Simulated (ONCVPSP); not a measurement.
**An ONCV potential for Cl, from input to tests**

Do these settings give a usable potential? It is generated, then checked for transferability, scattering, ghosts and hardness.

Program: ONCVPSP 4.0.1. Reference atom: PBE, scalar-relativistic, spherical and spin-unpolarised. All values are calculated.

**1. Starting point**

Typed settings, in words:

```
element                 : chlorine (Cl, Z = 17)
type                    : optimised norm-conserving Vanderbilt (ONCV)
frozen core             : [He]
valence charge          : 15
reference configuration : 2s2 2p6 3s2 3p5
partial waves           : 2s+3s: rc 0.65 bohr, ncon 4, nbas 7, qcut 19.1 1/bohr, 2 projectors; 2p+3p: rc 0.70 bohr, ncon 4, nbas 7, qcut 22.3 1/bohr, 2 projectors; d scattering state at 0.1 Ha: rc 0.65 bohr, ncon 4, nbas 8, qcut 13.9 1/bohr, 1 projector
local potential         : polynomial inside 0.50 bohr (lpopt 5, dvloc0 0 Ha)
core correction         : Teter function, fcfact 4, rcfact 1.65
```

**2. Generating the potential**

Cl.dat reads:

```
# ATOM AND REFERENCE CONFIGURATION
# atsym  z   nc   nv     iexc    psfile
  Cl 17.00    1    4        4      upf
#
#   n    l    f
    1    0    2.00
    2    0    2.00
    2    1    6.00
    3    0    2.00
    3    1    5.00
#
# PSEUDOPOTENTIAL AND OPTIMIZATION
# lmax
    2
#
#   l,   rc,      ep,       ncon, nbas, qcut
    0    0.65    0.00    4    7   19.10
    1    0.70    0.00    4    7   22.30
    2    0.65    0.10    4    8   13.90
#
# LOCAL POTENTIAL
# lloc, lpopt,  rc(5),   dvloc0
    4    5    0.50    0.00
#
# VANDERBILT-KLEINMAN-BYLANDER PROJECTORs
# l, nproj, debl
    0    2    0.40
    1    2    2.40
    2    1    1.40
#
# MODEL CORE CHARGE
# icmod, fcfact, rcfact
    3    4.00    1.65
#
# LOG DERIVATIVE ANALYSIS
# epsh1, epsh2, depsh
  -11.00    5.00    0.04
#
# OUTPUT GRID
# rlmax, drl
    6.00    0.01
#
# TEST CONFIGURATIONS
# ncnf
    4
# nvcnf
#   n    l    f
    4
    2    0    2.00
    2    1    6.00
    3    0    2.00
    3    1    4.00
#
    4
    2    0    2.00
    2    1    6.00
    3    0    2.00
    3    1    3.00
#
    4
    2    0    2.00
    2    1    6.00
    3    0    2.00
    3    1    2.00
#
    4
    2    0    2.00
    2    1    6.00
    3    0    2.00
    3    1    1.00
#
```

Started as:

```
$ oncvpsp.x < Cl.dat > Cl.out
```

What the program wrote to Cl.out (without the consistency checks and plot data):

```text
ONCVPSP  (Optimized Norm-Conservinng Vanderbilt PSeudopotential)
scalar-relativistic version 4.0.1

#   n    l    f        energy (Ha)
    1    0    2.00    -1.0110868E+02
    2    0    2.00    -9.2864454E+00
    2    1    6.00    -7.0422518E+00
    3    0    2.00    -7.6041725E-01
    3    1    5.00    -3.1586689E-01

Reference configufation results
  iterations    23
  all-electron total energy (Ha)   -4.61433302D+02

Begin loop to  construct optimized pseudo wave functions
and semi-local pseudopoentials for all angular momenta

Calculating optimized projector #   1

 for l=   0

    Fraction of norm inside rc  0.868404
    Optimizing pswf for qcut=  19.11 a_B^-1,  ecut= 182.68 Ha
    Residual kinetic energy error=  2.64D-06 Ha

    Energy error per electron        Cutoff
         Ha          eV             Ha
         0.01000     0.27211       92.78
         0.00100     0.02721      126.71
         0.00010     0.00272      151.46
         0.00001     0.00027      170.29

Calculating optimized projector #   2

 for l=   0

    Fraction of norm inside rc  0.046392
    Optimizing pswf for qcut=  19.11 a_B^-1,  ecut= 182.68 Ha
    Residual kinetic energy error=  2.68D-06 Ha

    Energy error per electron        Cutoff
         Ha          eV             Ha
         0.01000     0.27211       52.74
         0.00100     0.02721      110.82
         0.00010     0.00272      142.78
         0.00001     0.00027      167.52

Calculating optimized projector #   1

 for l=   1

    Fraction of norm inside rc  0.914560
    Optimizing pswf for qcut=  22.33 a_B^-1,  ecut= 249.26 Ha
    Residual kinetic energy error=  3.95D-07 Ha

    Energy error per electron        Cutoff
         Ha          eV             Ha
         0.01000     0.27211      154.83
         0.00100     0.02721      183.75
         0.00010     0.00272      206.63
         0.00001     0.00027      225.04

Calculating optimized projector #   2

 for l=   1

    Fraction of norm inside rc  0.037139
    Optimizing pswf for qcut=  22.33 a_B^-1,  ecut= 249.26 Ha
    Residual kinetic energy error=  2.97D-07 Ha

    Energy error per electron        Cutoff
         Ha          eV             Ha
         0.01000     0.27211      127.91
         0.00100     0.02721      166.57
         0.00010     0.00272      197.61
         0.00001     0.00027      221.15

   Wellstate for l =  2  n =  3
     eigenvalue =   0.1000
     asymptotic potential =   0.6000
     half-point radius = 17.6336

Calculating optimized projector #   1

 for l=   2

    Fraction of norm inside rc  0.000787
    Optimizing pswf for qcut=  13.92 a_B^-1,  ecut=  96.87 Ha
    Residual kinetic energy error=  5.93D-06 Ha

    Energy error per electron        Cutoff
         Ha          eV             Ha
         0.01000     0.27211        6.61
         0.00100     0.02721       27.23
         0.00010     0.00272       57.99
         0.00001     0.00027       89.02

Construct Vanderbilt / Kleinmman-Bylander projectors

B matrix Hermiticity error, ll=   0
   1   2    1.7848E-03

  Orthonormal projector coefficients  2.7666E+01  4.2772E+00

B matrix Hermiticity error, ll=   1
   1   2    1.0329E-03

  Orthonormal projector coefficients -2.2536E+01 -6.2581E+00

Model core correction analysis
  based on d2Exc/dn_idn_j

d2excae - all-electron derivatives

   -1.063157D-01   -9.489836D-02   -6.775575D-03   -3.860357D-03
   -9.490009D-02   -1.059759D-01   -6.949442D-03   -5.395382D-03
   -6.775567D-03   -6.949542D-03   -3.535949D-02   -2.919261D-02
   -3.860452D-03   -5.395572D-03   -2.919331D-02   -2.694469D-02

d2excps - pseudofunction derivatives with no core correction

   -1.033790D-01   -1.004715D-01   -6.947964D-03   -4.654052D-03
   -1.004730D-01   -1.069086D-01   -7.279577D-03   -5.413817D-03
   -6.947609D-03   -7.279691D-03   -3.539578D-02   -2.925304D-02
   -4.654265D-03   -5.414068D-03   -2.925375D-02   -2.694860D-02

rms 2nd derivative error    2.138307E-03

rmatch, rhocmatch    0.1490  260.1545

Teter function model core charge with specified parameters

d2excps - pseudofunction derivatives with core correction

   -9.542793D-02   -9.767036D-02   -6.008075D-03   -4.364285D-03
   -9.767004D-02   -1.053252D-01   -6.912158D-03   -5.211383D-03
   -6.007943D-03   -6.912277D-03   -3.528693D-02   -2.921863D-02
   -4.364350D-03   -5.211619D-03   -2.921933D-02   -2.692911D-02

rms 2nd derivative error    2.916402E-03

Pseudoatom total energy -180.231061

Diagnostic tests using Vanderbilt-Kleinman-Bylander pseudopotentials
  1 or more projectors used as specified by nproj input data

   l    rcore       rmatch      e in        delta e   norm test  slope test

   0   0.6530446   0.6728724  -9.2864454   0.0000065   1.0002950   1.0003221
   0   0.6530446   0.6728724  -0.7604173   0.0000803   1.0001923   1.0001537

   1   0.7016469   0.7229504  -7.0422518  -0.0000701   1.0002819   1.0003164
   1   0.7016469   0.7229504  -0.3158669   0.0000600   1.0001720   1.0001616

   2   0.6530446   0.6728724   0.1000000   0.0003246   1.0000092   1.0000092

 Testing for bound ghosts
   n   l    E NL Schr. Eq   E Basis Diag.   E Cutoff

   1   0       -9.286439       -9.286260    442.97
   2   0       -0.760337       -0.029545    442.97

   2   1       -7.042322       -7.042184    453.52
   3   1       -0.315807        0.370554    453.52

 Testing for highly-localized positive-energy ghosts
       l    <radius>/rc     E Basis Diag.   E Cutoff

Test configuration 0

   n   l     f        eae           eps        diff
   1   0  2.0000 -101.10868280
   2   0  2.0000   -9.28644538   -9.28643884    6.54D-06
   2   1  6.0000   -7.04225176   -7.04232188   -7.01D-05
   3   0  2.0000   -0.76041725   -0.76033696    8.03D-05
   3   1  5.0000   -0.31586689   -0.31580688    6.00D-05

    Total energies and differences
      AE_ref= -4.61433302D+02  AE_tst= -4.61433302D+02  dif=  0.00D+00
      PS_ref= -1.80231061D+02  PS_tst= -1.80231061D+02  dif=  0.00D+00
      PSP excitation error=  0.00D+00

Test configuration 1

   n   l     f        eae           eps        diff
   1   0  2.0000 -101.58997250
   2   0  2.0000   -9.75782389   -9.75773227    9.16D-05
   2   1  6.0000   -7.51474620   -7.51399881    7.47D-04
   3   0  2.0000   -1.17943899   -1.17935124    8.77D-05
   3   1  4.0000   -0.71388463   -0.71376827    1.16D-04

    Total energies and differences
      AE_ref= -4.61433302D+02  AE_tst= -4.60923400D+02  dif=  5.10D-01
      PS_ref= -1.80231061D+02  PS_tst= -1.79721199D+02  dif=  5.10D-01
      PSP excitation error=  4.11D-05

Test configuration 2

   n   l     f        eae           eps        diff
   1   0  2.0000 -102.16287788
   2   0  2.0000  -10.31132582  -10.31118132    1.44D-04
   2   1  6.0000   -8.07035097   -8.06821066    2.14D-03
   3   0  2.0000   -1.65066312   -1.65056713    9.60D-05
   3   1  3.0000   -1.16439521   -1.16416607    2.29D-04

    Total energies and differences
      AE_ref= -4.61433302D+02  AE_tst= -4.59988241D+02  dif=  1.45D+00
      PS_ref= -1.80231061D+02  PS_tst= -1.78786135D+02  dif=  1.44D+00
      PSP excitation error=  1.36D-04

Test configuration 3

   n   l     f        eae           eps        diff
   1   0  2.0000 -102.81896836
   2   0  2.0000  -10.93703232  -10.93685083    1.81D-04
   2   1  6.0000   -8.69929363   -8.69508682    4.21D-03
   3   0  2.0000   -2.16371979   -2.16359646    1.23D-04
   3   1  2.0000   -1.65791535   -1.65747568    4.40D-04

    Total energies and differences
      AE_ref= -4.61433302D+02  AE_tst= -4.58580469D+02  dif=  2.85D+00
      PS_ref= -1.80231061D+02  PS_tst= -1.77378588D+02  dif=  2.85D+00
      PSP excitation error=  3.60D-04

Test configuration 4

   n   l     f        eae           eps        diff
   1   0  2.0000 -103.55345251
   2   0  2.0000  -11.62888412  -11.62864986    2.34D-04
   2   1  6.0000   -9.39564964   -9.38859999    7.05D-03
   3   0  2.0000   -2.71129017   -2.71109898    1.91D-04
   3   1  1.0000   -2.18760453   -2.18680771    7.97D-04

    Total energies and differences
      AE_ref= -4.61433302D+02  AE_tst= -4.56660580D+02  dif=  4.77D+00
      PS_ref= -1.80231061D+02  PS_tst= -1.75459174D+02  dif=  4.77D+00
      PSP excitation error=  8.37D-04
```

Wall time 3.4 s (1 thread of Intel Xeon Platinum 8488C, shared host).

Partial waves on a coarse radial grid (AE all-electron, PS pseudo):

```csv
r (bohr),2p AE,2p PS,2s AE,2s PS
0.035,0.1455,0.0566,-0.6999,0.2010
0.070,0.4324,0.2138,-0.6309,0.4007
0.105,0.7391,0.4493,-0.2470,0.5969
0.140,1.0084,0.7268,0.2127,0.7865
0.175,1.2202,1.0077,0.6402,0.9649
0.210,1.3701,1.2567,0.9896,1.1262
0.245,1.4628,1.4481,1.2491,1.2643
0.280,1.5068,1.5689,1.4235,1.3739
0.315,1.5117,1.6192,1.5246,1.4511
0.350,1.4857,1.6074,1.5654,1.4936
0.385,1.4367,1.5486,1.5590,1.5016
0.420,1.3718,1.4603,1.5181,1.4785
0.455,1.2959,1.3572,1.4523,1.4284
0.490,1.2138,1.2508,1.3702,1.3579
0.525,1.1286,1.1477,1.2782,1.2729
0.560,1.0428,1.0508,1.1812,1.1794
0.595,0.9585,0.9610,1.0830,1.0824
0.630,0.8770,0.8773,0.9864,0.9861
0.665,0.7992,0.7990,0.8933,0.8931
0.700,0.7258,0.7256,0.8051,0.8049
0.735,0.6570,0.6569,0.7224,0.7222
0.770,0.5932,0.5930,0.6458,0.6456
0.805,0.5344,0.5342,0.5756,0.5754
0.840,0.4804,0.4802,0.5115,0.5113
0.875,0.4310,0.4309,0.4534,0.4532
0.910,0.3862,0.3861,0.4011,0.4010
```

Densities times 4π (e/bohr³); a dash where the program caps the true core:

```csv
r (bohr),pseudo valence,true core,model core
0.035,90.04,–,974.8
0.105,189.3,1116,578.6
0.175,278.9,112.5,191.7
0.245,279.5,11.92,30.12
0.315,211,1.287,1.248
0.385,131.7,0.1425,0.01044
0.455,74.18,0.0162,0.005455
0.525,40.52,0.001867,0.0008383
0.595,22.53,0.0002164,9.687e-05
0.665,13.2,2.548e-05,0.000102
0.735,8.413,3.022e-06,6.726e-07
0.805,6.009,3.678e-07,0
0.875,4.81,4.565e-09,0
```

**3. Transferability, from the output's test configurations**

The tests as a table, with energies relative to 2s2 2p6 3s2 3p5.

```csv
valence configuration,charge,ΔE all-electron (eV),error AE − PS (meV)
2s2 2p6 3s2 3p4,+1,13.875,+1.1
2s2 2p6 3s2 3p3,+2,39.322,+3.7
2s2 2p6 3s2 3p2,+3,77.630,+9.8
2s2 2p6 3s2 3p1,+4,129.872,+23
```

**4. Logarithmic derivatives**

Taken from the files of the generation run. The phase is arctan(r·R′/R) of the radial function R, unwrapped, with energies in Ha. A pole is an energy at which the radial function vanishes at the test radius. The pseudo phase is shifted by a multiple of π to meet the all-electron one at the reference energy. Levels narrower than the energy grid can be missing from the poles. The last column is the largest difference on the grid between −0.5 and +0.5 Ha.

```tsv
channel	radius (bohr)	reference (Ha)	poles AE	poles PS	window around the reference with phases within 0.05 rad (Ha)	largest difference near zero (rad)
s	0.66	-0.76	-5.50	-5.50	the whole range	0.000
p	0.71	-0.32	-5.12	-5.12	the whole range	0.000
d	0.66	0.10	none	none	the whole range	0.000
```

Phases (rad) along the scan:

```csv
E (Ha),p AE,p PS,d AE,d PS
-10.96,0.633,0.633,1.136,1.136
-10.08,0.326,0.327,1.114,1.115
-9.20,-0.178,-0.178,1.090,1.090
-8.32,-0.744,-0.744,1.062,1.062
-7.44,-1.132,-1.132,1.030,1.030
-6.56,-1.360,-1.360,0.992,0.993
-5.68,-1.503,-1.503,0.948,0.949
-4.80,-1.604,-1.604,0.896,0.896
-3.92,-1.683,-1.683,0.833,0.834
-3.04,-1.750,-1.750,0.757,0.757
-2.16,-1.812,-1.812,0.663,0.663
-1.28,-1.874,-1.874,0.547,0.547
-0.40,-1.940,-1.940,0.405,0.405
0.48,-2.014,-2.014,0.232,0.232
1.36,-2.101,-2.101,0.033,0.033
2.24,-2.208,-2.208,-0.183,-0.182
3.12,-2.345,-2.345,-0.396,-0.395
4.00,-2.525,-2.524,-0.591,-0.589
4.88,-2.758,-2.756,-0.757,-0.754
```

**5. Plane-wave cutoff and ghosts**

From the same output: the cutoffs (Ha) at which the residual kinetic energy of the hardest occupied pseudo-wave falls to 1 and 0.1 mHa per electron are 184 Ha and 207 Ha.

The program's own ghost test: no bound ghost flagged; no localised positive-energy state flagged.

Cutoff (Ha) at which the first wave of each channel reaches a given error (Ha per electron):

```csv
error,s,p,d
1.0e-02,92.8,154.8,6.6
3.2e-03,111.3,169.4,14.8
1.0e-03,126.7,183.8,27.2
3.2e-04,140.1,195.5,42.4
1.0e-04,151.5,206.6,58.0
3.2e-05,161.4,216.8,73.9
1.0e-05,170.3,225.0,89.0
```

**6. What came out**

| quantity | value |
| --- | --- |
| cutoffs for 1 and 0.1 mHa per electron, occupied waves | 184 Ha and 207 Ha |
| bound ghosts | none found |
| GHOST(+) flags | none at low energy |
| largest test error (AE − PS) | +23 meV, for 2s2 2p6 3s2 3p1 |
| largest phase difference near zero energy, channels read | 0.000 rad |
| rms error of d²Exc/dn², without and with the model core | 2.14 and 2.92 mHa |

What this shows: The worst unpolarised test, 2s2 2p6 3s2 3p1, is off by 23 meV on 129.9 eV; by total energies transferability rates as good. The potential is very hard: the looser tolerance needs 184 Ha. No bound ghost shows below the valence levels. Near zero energy the phases of the channels with partial waves agree within 0.001 rad. All of this concerns the isolated atom, not yet a solid.
